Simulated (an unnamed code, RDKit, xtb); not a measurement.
**C4H8F2O2: which of the isomers drawn lies lowest?**

Which of a sample of isomers of C4H8F2O2 is the most stable in the gas at 298.15 K, and what are its properties? The sample is small against all isomers, and the most stable one of this formula need not be in it.

The funnel: GFN2-xTB relaxations, single points with a density functional, relaxations at PBE0-D3(BJ)/def2-SVP, harmonic vibrations (at GFN2-xTB), and a last energy at a higher level. All values are calculated.

## (1) Drawing up candidates

Isomers were taken from a list of plausible structures; this is a sample, not all of them. That gives 14 candidates.

| label | SMILES | spin |
| --- | --- | --- |
| c019 | COC(F)(CF)OC | singlet |
| c046 | CO[C@H](F)COCF | singlet |
| c383 | COC[C@H](O)C(F)F | singlet |
| c404 | CO[C@@H](F)[C@@H](F)OC | singlet |
| c408 | CO[C@@H](F)O[C@H](C)F | singlet |
| c425 | COC[C@H](F)OCF | singlet |
| c454 | CO[C@H](C)OC(F)F | singlet |
| c458 | OCCOCC(F)F | singlet |
| c470 | CO[C@H](CF)OCF | singlet |
| c778 | COCO[C@H](F)CF | singlet |
| c782 | COCOCC(F)F | singlet |
| c797 | COC(F)(F)[C@H](C)O | singlet |
| c838 | COC(OC)C(F)F | singlet |
| c918 | C[C@H](CO)OC(F)F | singlet |

Candidates are built by distance geometry, with a force field where one applies, in up to four conformers (letters a to d).

## (2) First filter: tight binding

All 47 starts are relaxed the same way. One of them, c383c (taken from a list of plausible isomers, embedded by distance geometry and MMFF94), in full:

The input, start.xyz:

```xyz
16
c383c
C     -1.413839     1.775491     0.786289
C     -0.898350    -0.135059    -0.470432
C      0.306803    -0.865287    -1.094429
C      0.914165    -0.014116    -2.271545
F     -0.068335     0.331684    -3.086742
F      1.781982    -0.765519    -2.971552
O     -0.380929     1.054936     0.179844
O      1.252673    -1.151040    -0.110732
H     -2.180294     2.086536     0.043616
H     -1.867281     1.192567     1.559748
H     -0.978418     2.652704     1.291516
H     -1.301780    -0.801177     0.303650
H     -1.630030     0.089715    -1.215895
H     -0.049751    -1.823614    -1.545589
H      1.354821    -0.370345     0.452419
H      1.393766     0.870667    -1.880121
```

The run is started by

```console
$ xtb start.xyz --gfn 2 --opt
```

Output (excerpt; [...] marks lines left out):

```text
* xtb version 6.7.1
[...]
          :  # basis functions                  40          :
[...]
          :  # electrons                        50          :
[...]
          :  Hamiltonian                  GFN2-xTB          :
[...]
          :  net charge                          0          :
          :  unpaired electrons                  0          :
[...]
   *** convergence criteria satisfied after 10 iterations ***
[...]
   *** GEOMETRY OPTIMIZATION CONVERGED AFTER 9 ITERATIONS ***
[...]
   *** convergence criteria satisfied after 3 iterations ***
[...]
         ::                     SUMMARY                     ::
         :::::::::::::::::::::::::::::::::::::::::::::::::::::
         :: total energy             -30.230564065422 Eh    ::
         :: gradient norm              0.000768353034 Eh/a0 ::
         :: HOMO-LUMO gap             11.159218195206 eV    ::
         ::.................................................::
         :: SCC energy               -30.426139581008 Eh    ::
         :: -> isotropic ES            0.066028366663 Eh    ::
         :: -> anisotropic ES          0.000518393113 Eh    ::
         :: -> anisotropic XC         -0.011863092400 Eh    ::
         :: -> dispersion             -0.008941935880 Eh    ::
         :: repulsion energy           0.195575515585 Eh    ::
         :: add. restraining           0.000000000000 Eh    ::
         :: total charge               0.000000000000 e     ::
         :::::::::::::::::::::::::::::::::::::::::::::::::::::
[...]
        25        2.0000           -0.4281264             -11.6499 (HOMO)
        26                         -0.0180327              -0.4907 (LUMO)
[...]
     #   Z          covCN         q      C6AA      α(0)
     1   6          3.653     0.037    20.249     6.462
     2   6          3.705     0.066    19.619     6.332
     3   6          3.726     0.098    19.055     6.233
     4   6          3.468     0.290    17.924     6.357
     5   9          0.787    -0.228    11.525     4.010
     6   9          0.787    -0.214    11.379     3.985
     7   8          1.701    -0.322    19.388     5.945
     8   8          1.657    -0.420    21.239     6.221
     9   1          0.924     0.038     2.475     2.460
    10   1          0.924     0.036     2.501     2.473
    11   1          0.925     0.065     2.140     2.288
    12   1          0.923     0.044     2.401     2.423
    13   1          0.924     0.044     2.400     2.423
    14   1          0.924     0.077     2.008     2.216
[...]
     #   Z sym  total        # sym  WBO       # sym  WBO       # sym  WBO
 ---------------------------------------------------------------------------
     1   6      3.945 --     7      0.988    11      0.979     9      0.978
                            10      0.978
     2   6      3.956 --     7      0.986     3      0.979    13      0.966
                            12      0.966
     3   6      3.966 --     8      1.020     2      0.979    14      0.957
                             4      0.948
     4   6      3.845 --     6      0.959     3      0.948    16      0.947
                             5      0.946
     5   9      1.038 --     4      0.946
     6   9      1.053 --     4      0.959
     7   8      2.068 --     1      0.988     2      0.986
     8   8      1.982 --     3      1.020    15      0.880
     9   1      0.999 --     1      0.978
[...]
molecular dipole:
                 x           y           z       tot (Debye)
 q only:       -0.769       0.527       1.051
   full:       -1.005       0.751       1.169       4.358
molecular quadrupole (traceless):
[...]
          | TOTAL ENERGY              -30.230564065422 Eh   |
          | GRADIENT NORM               0.000768353034 Eh/α |
          | HOMO-LUMO GAP              11.159218195206 eV   |
           -------------------------------------------------
[...]
```

## (3) The minima found

47 of the 47 relaxations converged. 47 distinct structures remain, the lowest 22 here:

| label | start | SMILES after | spin | energy (kcal/mol) |
| --- | --- | --- | --- | --- |
| c797c | drawn | COC(F)(F)[C@H](C)O | singlet | 0.0 |
| c454b | drawn | CO[C@H](C)OC(F)F | singlet | 1.1 |
| c797a | drawn | COC(F)(F)[C@H](C)O | singlet | 1.1 |
| c797d | drawn | COC(F)(F)[C@H](C)O | singlet | 1.4 |
| c797b | drawn | COC(F)(F)[C@H](C)O | singlet | 1.6 |
| c408a | drawn | CO[C@@H](F)O[C@H](C)F | singlet | 4.5 |
| c454a | drawn | CO[C@H](C)OC(F)F | singlet | 6.0 |
| c918b | drawn | C[C@H](CO)OC(F)F | singlet | 6.5 |
| c918a | drawn | C[C@H](CO)OC(F)F | singlet | 7.2 |
| c019a | drawn | COC(F)(CF)OC | singlet | 7.6 |
| c918c | drawn | C[C@H](CO)OC(F)F | singlet | 7.9 |
| c019b | drawn | COC(F)(CF)OC | singlet | 8.5 |
| c019d | drawn | COC(F)(CF)OC | singlet | 9.1 |
| c019c | drawn | COC(F)(CF)OC | singlet | 9.3 |
| c046a | drawn | CO[C@H](F)COCF | singlet | 9.9 |
| c778b | drawn | COCO[C@H](F)CF | singlet | 10.8 |
| c046c | drawn | CO[C@H](F)COCF | singlet | 11.5 |
| c778a | drawn | COCO[C@H](F)CF | singlet | 11.6 |
| c046d | drawn | CO[C@H](F)COCF | singlet | 12.0 |
| c425a | drawn | COC[C@H](F)OCF | singlet | 12.1 |
| c404a | drawn | CO[C@@H](F)[C@@H](F)OC | singlet | 12.6 |
| c470a | drawn | CO[C@H](CF)OCF | singlet | 12.9 |

## (4) Single points on the low minima

A choice of the minima (the low ones first, few conformers of a pattern, up to a cap) and the lowest that fell apart get a single point at r2SCAN-D4/def2-SVP on the tight-binding geometry, and one at HF/STO-3G for comparison. The lowest singlets are also tried as triplets at the same geometry (label ending in t). Within 30 kcal/mol but not screened, among others: c797d, c797b, c918c, c019d, c019c, c046d, c470b, c046b, c470c, c782c and 21 more. The first, c797c:

The input, input.yaml:

```yaml
crystal:
  periodic: [false, false, false]
  atoms:
    - {symbol: C, position_ang: [1.795366, -1.555334, 0.397357]}
    - {symbol: C, position_ang: [1.132131, 0.671715, 0.042815]}
    - {symbol: C, position_ang: [0.255524, 1.573490, -0.848957]}
    - {symbol: C, position_ang: [-1.218919, 1.276369, -0.584495]}
    - {symbol: F, position_ang: [0.793463, 0.839156, 1.363328]}
    - {symbol: F, position_ang: [2.435781, 1.082692, 0.004826]}
    - {symbol: O, position_ang: [1.011362, -0.611526, -0.335830]}
    - {symbol: O, position_ang: [0.611857, 1.395719, -2.188650]}
    - {symbol: H, position_ang: [1.521989, -1.538019, 1.454095]}
    - {symbol: H, position_ang: [1.561086, -2.523208, -0.036751]}
    - {symbol: H, position_ang: [2.859004, -1.337051, 0.285813]}
    - {symbol: H, position_ang: [0.495914, 2.613801, -0.606561]}
    - {symbol: H, position_ang: [-1.828237, 1.897848, -1.234862]}
    - {symbol: H, position_ang: [-1.467121, 1.489873, 0.451017]}
    - {symbol: H, position_ang: [-1.427187, 0.228780, -0.791718]}
    - {symbol: H, position_ang: [0.489658, 0.465831, -2.419904]}
basis:
  gaussian:
    orbitals: def2-SVP
hamiltonian:
  xc: r2scan
  dispersion: d4
scf:
  lower_state_search: off
```

The run is started by

```console
$ dft run input.yaml --threads 4 --pin off --max-ram 7830MiB --events-out events.jsonl --progress --plain --runs-dir runs
```

Output (excerpt; [...] marks lines left out):

```text
Warning: RAYON_NUM_THREADS=4 ignored (pool sized by the plan → 4); use --threads N
Functional definition: r2SCAN
  name "r2SCAN"
[...]
1678 factors; their error is unknown
[...]
mean field -13789.12880443 eV, -506.7411369558 hartree, gradient 5.3e-6 eV, S^2 0.000000; 0 other end points of the search recorded, 0 dependent functions left out
reference -13789.12881472 eV, -506.7411373338 hartree; 33, 33 occupied and 119, 119 virtual orbitals, 1678 factors
Total energy: -13789.21676476 eV, -506.7443694381 hartree
Checks for a lower state left out: stability, starts, cluster_reference, orbital_swaps, neighbouring_geometries, increment
```

Run time: 2.3 s. Hardware: 4 threads of Arm Neoverse V1, shared host; peak memory 0.21 GiB.

Relative energies in kcal/mol, each column from its lowest structure that stays in one piece:

| label | SMILES | spin | GFN2-xTB | HF/STO-3G | r2SCAN-D4/def2-SVP |
| --- | --- | --- | --- | --- | --- |
| c797a | COC(F)(F)[C@H](C)O | singlet | 1.1 | 1.0 | 0.0 |
| c797c | COC(F)(F)[C@H](C)O | singlet | 0.0 | 1.3 | 0.6 |
| c454b | CO[C@H](C)OC(F)F | singlet | 1.1 | 0.3 | 6.1 |
| c918b | C[C@H](CO)OC(F)F | singlet | 6.5 | 6.7 | 6.5 |
| c918a | C[C@H](CO)OC(F)F | singlet | 7.2 | 7.7 | 7.7 |
| c408a | CO[C@@H](F)O[C@H](C)F | singlet | 4.5 | 0.1 | 9.7 |
| c454a | CO[C@H](C)OC(F)F | singlet | 6.0 | 0.0 | 10.1 |
| c019a | COC(F)(CF)OC | singlet | 7.6 | 7.7 | 17.9 |
| c019b | COC(F)(CF)OC | singlet | 8.5 | 7.5 | 19.3 |
| c404a | CO[C@@H](F)[C@@H](F)OC | singlet | 12.6 | 11.5 | 21.7 |
| c046a | CO[C@H](F)COCF | singlet | 9.9 | 12.6 | 22.3 |
| c046c | CO[C@H](F)COCF | singlet | 11.5 | 12.0 | 22.9 |
| c778b | COCO[C@H](F)CF | singlet | 10.8 | 11.1 | 24.5 |
| c425a | COC[C@H](F)OCF | singlet | 12.1 | 11.0 | 25.1 |
| c470a | CO[C@H](CF)OCF | singlet | 12.9 | 13.8 | 26.0 |
| c778a | COCO[C@H](F)CF | singlet | 11.6 | 11.1 | 26.5 |
| c797at | COC(F)(F)[C@H](C)O | triplet | – | – | 176.6 |
| c454bt | CO[C@H](C)OC(F)F | triplet | – | – | 197.6 |

Measured from c797a, GFN2-xTB misplaces c778a by 16 kcal/mol against r2SCAN-D4/def2-SVP, so minima dropped on its energies alone could hide the lowest isomer.

## (5) Refinement at PBE0-D3(BJ)/def2-SVP

5 candidates are relaxed at PBE0-D3(BJ)/def2-SVP (chosen among the lowest in one piece, one conformer a pattern). The first, c797a:

The input, input.yaml:

```yaml
crystal:
  periodic: [false, false, false]
  atoms:
    - {symbol: C, position_ang: [-1.281026, -0.445544, 0.289361]}
    - {symbol: C, position_ang: [1.023608, -0.744103, -0.079677]}
    - {symbol: C, position_ang: [2.173100, -0.366888, -1.035159]}
    - {symbol: C, position_ang: [3.514636, -0.827315, -0.483438]}
    - {symbol: F, position_ang: [1.299728, -0.387690, 1.209351]}
    - {symbol: F, position_ang: [0.912637, -2.110402, -0.013624]}
    - {symbol: O, position_ang: [-0.121835, -0.182335, -0.506621]}
    - {symbol: O, position_ang: [2.205676, 1.018738, -1.226901]}
    - {symbol: H, position_ang: [-2.098790, 0.058222, -0.218178]}
    - {symbol: H, position_ang: [-1.152197, -0.041705, 1.295420]}
    - {symbol: H, position_ang: [-1.470852, -1.519015, 0.340637]}
    - {symbol: H, position_ang: [1.946834, -0.888271, -1.981044]}
    - {symbol: H, position_ang: [4.294123, -0.570608, -1.193689]}
    - {symbol: H, position_ang: [3.714042, -0.319715, 0.456285]}
    - {symbol: H, position_ang: [3.503115, -1.901446, -0.323210]}
    - {symbol: H, position_ang: [1.316888, 1.331665, -1.434890]}
basis:
  gaussian:
    orbitals: def2-SVP
hamiltonian:
  xc: {name: PBE0}
  dispersion: d3bj
scf:
  lower_state_search: off
relax:
  f_tol: 0.006
```

The run is started by

```console
$ dft run input.yaml --threads 4 --pin off --max-ram 7830MiB --events-out events.jsonl --progress --plain --runs-dir runs
```

Output (excerpt; [...] marks lines left out):

```text
Warning: RAYON_NUM_THREADS=4 ignored (pool sized by the plan → 4); use --threads N
[...]
Functional definition: PBE0
  name "PBE0"
[...]
1673 factors; integrals over basis functions are off by at most 3.3e-4 eV
[...]
mean field -13781.63430245 eV, -506.4657190879 hartree, gradient 7.0e-6 eV, S^2 0.000000; 0 other end points of the search recorded, 0 dependent functions left out
[...]
reference -13781.63433059 eV, -506.4657201218 hartree; 33, 33 occupied and 119, 119 virtual orbitals, 1673 factors
relax step   1: F+E_penalty+E_count = -13781.90259767 eV  Δ(F+E_penalty+E_count) = +0.000e0 eV  max|allowed force component| = 7.127e-1 eV/Å  Δτ_max = 0.0000 Å  (16 SCF iters, accepted)
[...]
relax step   6: F+E_penalty+E_count = -13781.94302951 eV  Δ(F+E_penalty+E_count) = -5.699e-5 eV  max|allowed force component| = 1.274e-2 eV/Å  Δτ_max = 0.0066 Å  (13 SCF iters, accepted)
[...]
Atom 7 at     2.184129     1.013540    -1.180240 Å, force     0.000614     0.002266    -0.000102 eV/Å
Atom 8 at    -2.099417     0.062801    -0.253938 Å, force    -0.000019    -0.000971    -0.000325 eV/Å
Atom 9 at    -1.155912     0.014829     1.272075 Å, force    -0.000399    -0.000499    -0.000859 eV/Å
Atom 10 at    -1.479700    -1.502040     0.364096 Å, force     0.000768     0.001229     0.000993 eV/Å
Atom 11 at     1.938944    -0.896803    -1.964612 Å, force     0.000088    -0.001194    -0.000344 eV/Å
Atom 12 at     4.294378    -0.540524    -1.220580 Å, force     0.000420     0.000798    -0.000811 eV/Å
Atom 13 at     3.730471    -0.325977     0.458875 Å, force     0.000942     0.000201     0.001122 eV/Å
Atom 14 at     3.537328    -1.909675    -0.354387 Å, force     0.000258    -0.001126    -0.000046 eV/Å
Atom 15 at     1.278999     1.281930    -1.381255 Å, force     0.000258     0.000509    -0.000332 eV/Å
Dipole moment:    -0.411628    -0.058535    -0.079811 e Å
Checks for a lower state left out: stability, starts, cluster_reference, orbital_swaps, neighbouring_geometries, increment
```

Wall time 17 s (4 threads of Arm Neoverse V1, shared host); peak memory 0.41 GiB.

Energy change by step (eV): 0.0000, -0.0321, -0.0398, -0.0403, -0.0404, -0.0404, -0.0404.

After the run. Bond lengths: C2–C3 1.526 Å, C3–C4 1.510 Å, C2–F5 1.355 Å, C2–F6 1.358 Å, C1–O7 1.417 Å, C2–O7 1.354 Å, C3–O8 1.396 Å, C1–H9 1.096 Å, C1–H10 1.100 Å, C1–H11 1.100 Å, C3–H12 1.109 Å, C4–H13 1.098 Å, C4–H14 1.099 Å, C4–H15 1.098 Å, O8–H16 0.965 Å. Some angles: C2–C3–C4 111.9°, C2–C3–O8 109.8°, C4–C3–O8 109.0°, C3–C2–F5 111.8°, C3–C2–F6 110.1°, C3–C2–O7 108.6°, F5–C2–F6 105.4°, F5–C2–O7 110.3°, F6–C2–O7 110.7°, C1–O7–C2 116.5°.

## (6) The relaxed candidates

| label | spin | r2SCAN-D4/def2-SVP (kcal/mol) | PBE0-D3(BJ)/def2-SVP, relaxed (kcal/mol) | time |
| --- | --- | --- | --- | --- |
| c797a | singlet | 0.0 | 0.0 | 17 s |
| c918b | singlet | 6.5 | 5.2 | 47 s |
| c454b | singlet | 6.1 | 6.2 | 20 s |
| c408a | singlet | 9.7 | 9.5 | 17 s |
| c019a | singlet | 17.9 | 17.9 | 20 s |

c797a: Bond lengths: C2–C3 1.526 Å, C3–C4 1.510 Å, C2–F5 1.355 Å, C2–F6 1.358 Å, C1–O7 1.417 Å, C2–O7 1.354 Å, C3–O8 1.396 Å, C1–H9 1.096 Å, C1–H10 1.100 Å, C1–H11 1.100 Å, C3–H12 1.109 Å, C4–H13 1.098 Å, C4–H14 1.099 Å, C4–H15 1.098 Å, O8–H16 0.965 Å. Some angles: C2–C3–C4 111.9°, C2–C3–O8 109.8°, C4–C3–O8 109.0°, C3–C2–F5 111.8°, C3–C2–F6 110.1°, C3–C2–O7 108.6°, F5–C2–F6 105.4°, F5–C2–O7 110.3°, F6–C2–O7 110.7°, C1–O7–C2 116.5°.

c918b: Bond lengths: C1–C2 1.515 Å, C2–C3 1.521 Å, C4–F5 1.354 Å, C4–F6 1.334 Å, C3–O7 1.395 Å, C2–O8 1.433 Å, C4–O8 1.348 Å, C1–H9 1.098 Å, C1–H10 1.100 Å, C1–H11 1.099 Å, C2–H12 1.108 Å, C3–H13 1.108 Å, C3–H14 1.101 Å, O7–H15 0.966 Å, C4–H16 1.108 Å. Some angles: C1–C2–C3 113.2°, C1–C2–O8 111.2°, C3–C2–O8 104.4°, C2–C3–O7 111.8°, F5–C4–F6 107.2°, F5–C4–O8 111.5°, F6–C4–O8 107.8°, C2–O8–C4 117.6°, C1–C2–H12 110.5°, C3–C2–H12 108.7°.

c454b: Bond lengths: C2–C3 1.505 Å, C4–F5 1.354 Å, C4–F6 1.356 Å, C1–O7 1.403 Å, C2–O7 1.371 Å, C2–O8 1.444 Å, C4–O8 1.340 Å, C1–H9 1.106 Å, C1–H10 1.098 Å, C1–H11 1.102 Å, C2–H12 1.108 Å, C3–H13 1.098 Å, C3–H14 1.099 Å, C3–H15 1.098 Å, C4–H16 1.101 Å. Some angles: C3–C2–O7 109.1°, C3–C2–O8 108.7°, O7–C2–O8 109.0°, F5–C4–F6 105.6°, F5–C4–O8 111.8°, F6–C4–O8 111.9°, C1–O7–C2 115.1°, C2–O8–C4 117.4°, C2–C3–H13 109.9°, C2–C3–H14 109.1°.

c408a: Bond lengths: C3–C4 1.502 Å, C2–F5 1.342 Å, C3–F6 1.369 Å, C1–O7 1.402 Å, C2–O7 1.357 Å, C2–O8 1.385 Å, C3–O8 1.383 Å, C1–H9 1.097 Å, C1–H10 1.107 Å, C1–H11 1.103 Å, C2–H12 1.115 Å, C3–H13 1.109 Å, C4–H14 1.098 Å, C4–H15 1.098 Å, C4–H16 1.099 Å. Some angles: C4–C3–F6 109.6°, C4–C3–O8 108.9°, F6–C3–O8 109.9°, F5–C2–O7 106.8°, F5–C2–O8 110.3°, O7–C2–O8 109.5°, C1–O7–C2 114.7°, C2–O8–C3 117.0°, C3–C4–H14 110.4°, C3–C4–H15 110.0°.

## (7) Vibrations and thermal terms

The lowest few in one piece go on as finalists (c019a drops out). In this search the thermal terms come from GFN2-xTB at its own nearest minimum. The first, c797a:

The input, start.xyz:

```xyz
16
c797a
C     -1.270040    -0.425789     0.270536
C      1.037089    -0.767520    -0.070535
C      2.169177    -0.372641    -1.014235
C      3.516096    -0.821011    -0.498346
F      1.287570    -0.381760     1.203663
F      0.922261    -2.120121    -0.021115
O     -0.111688    -0.205650    -0.515379
O      2.184129     1.013540    -1.180240
H     -2.099417     0.062801    -0.253938
H     -1.155912     0.014829     1.272075
H     -1.479700    -1.502040     0.364096
H      1.938944    -0.896803    -1.964612
H      4.294378    -0.540524    -1.220580
H      3.730471    -0.325977     0.458875
H      3.537328    -1.909675    -0.354387
H      1.278999     1.281930    -1.381255
```

The run is started by

```console
$ xtb start.xyz --gfn 2 --ohess tight
```

Output (excerpt; [...] marks lines left out):

```text
* xtb version 6.7.1
[...]
          :  # basis functions                  40          :
[...]
          :  # electrons                        50          :
[...]
          :  Hamiltonian                  GFN2-xTB          :
[...]
          :  net charge                          0          :
          :  unpaired electrons                  0          :
[...]
   *** convergence criteria satisfied after 10 iterations ***
[...]
   *** GEOMETRY OPTIMIZATION CONVERGED AFTER 10 ITERATIONS ***
[...]
   *** convergence criteria satisfied after 3 iterations ***
[...]
         ::                     SUMMARY                     ::
         :::::::::::::::::::::::::::::::::::::::::::::::::::::
         :: total energy             -30.253842740992 Eh    ::
         :: gradient norm              0.000204402171 Eh/a0 ::
         :: HOMO-LUMO gap             10.901789476976 eV    ::
         ::.................................................::
         :: SCC energy               -30.457426480053 Eh    ::
         :: -> isotropic ES            0.072243649528 Eh    ::
         :: -> anisotropic ES         -0.002709474210 Eh    ::
         :: -> anisotropic XC         -0.010944752808 Eh    ::
         :: -> dispersion             -0.009048080315 Eh    ::
         :: repulsion energy           0.203583739061 Eh    ::
         :: add. restraining           0.000000000000 Eh    ::
         :: total charge              -0.000000000000 e     ::
         :::::::::::::::::::::::::::::::::::::::::::::::::::::
[...]
        25        2.0000           -0.4321323             -11.7589 (HOMO)
        26                         -0.0314989              -0.8571 (LUMO)
[...]
molecular dipole:
                 x           y           z       tot (Debye)
 q only:       -0.494       0.119      -0.340
   full:       -0.774       0.023      -0.374       2.185
molecular quadrupole (traceless):
[...]
          | TOTAL ENERGY              -30.253842740992 Eh   |
          | TOTAL ENTHALPY            -30.122617170507 Eh   |
          | TOTAL FREE ENERGY         -30.167137473620 Eh   |
          | GRADIENT NORM               0.000204385302 Eh/α |
[...]
```

## (8) Thermal terms of the finalists

As xtb prints them, at 298.15 K, with its own treatment of low modes:

| label | SMILES | spin | lowest mode (cm⁻¹) | zero-point (kcal/mol) | G − E (kcal/mol) |
| --- | --- | --- | --- | --- | --- |
| c797a | COC(F)(F)[C@H](C)O | singlet | 61 | 75.8 | 54.4 |
| c918b | C[C@H](CO)OC(F)F | singlet | 34 | 76.6 | 55.0 |
| c454b | CO[C@H](C)OC(F)F | singlet | 34 | 76.1 | 54.5 |
| c408a | CO[C@@H](F)O[C@H](C)F | singlet | 30 | 75.9 | 54.1 |

(Part 1 of 2 ends here.)
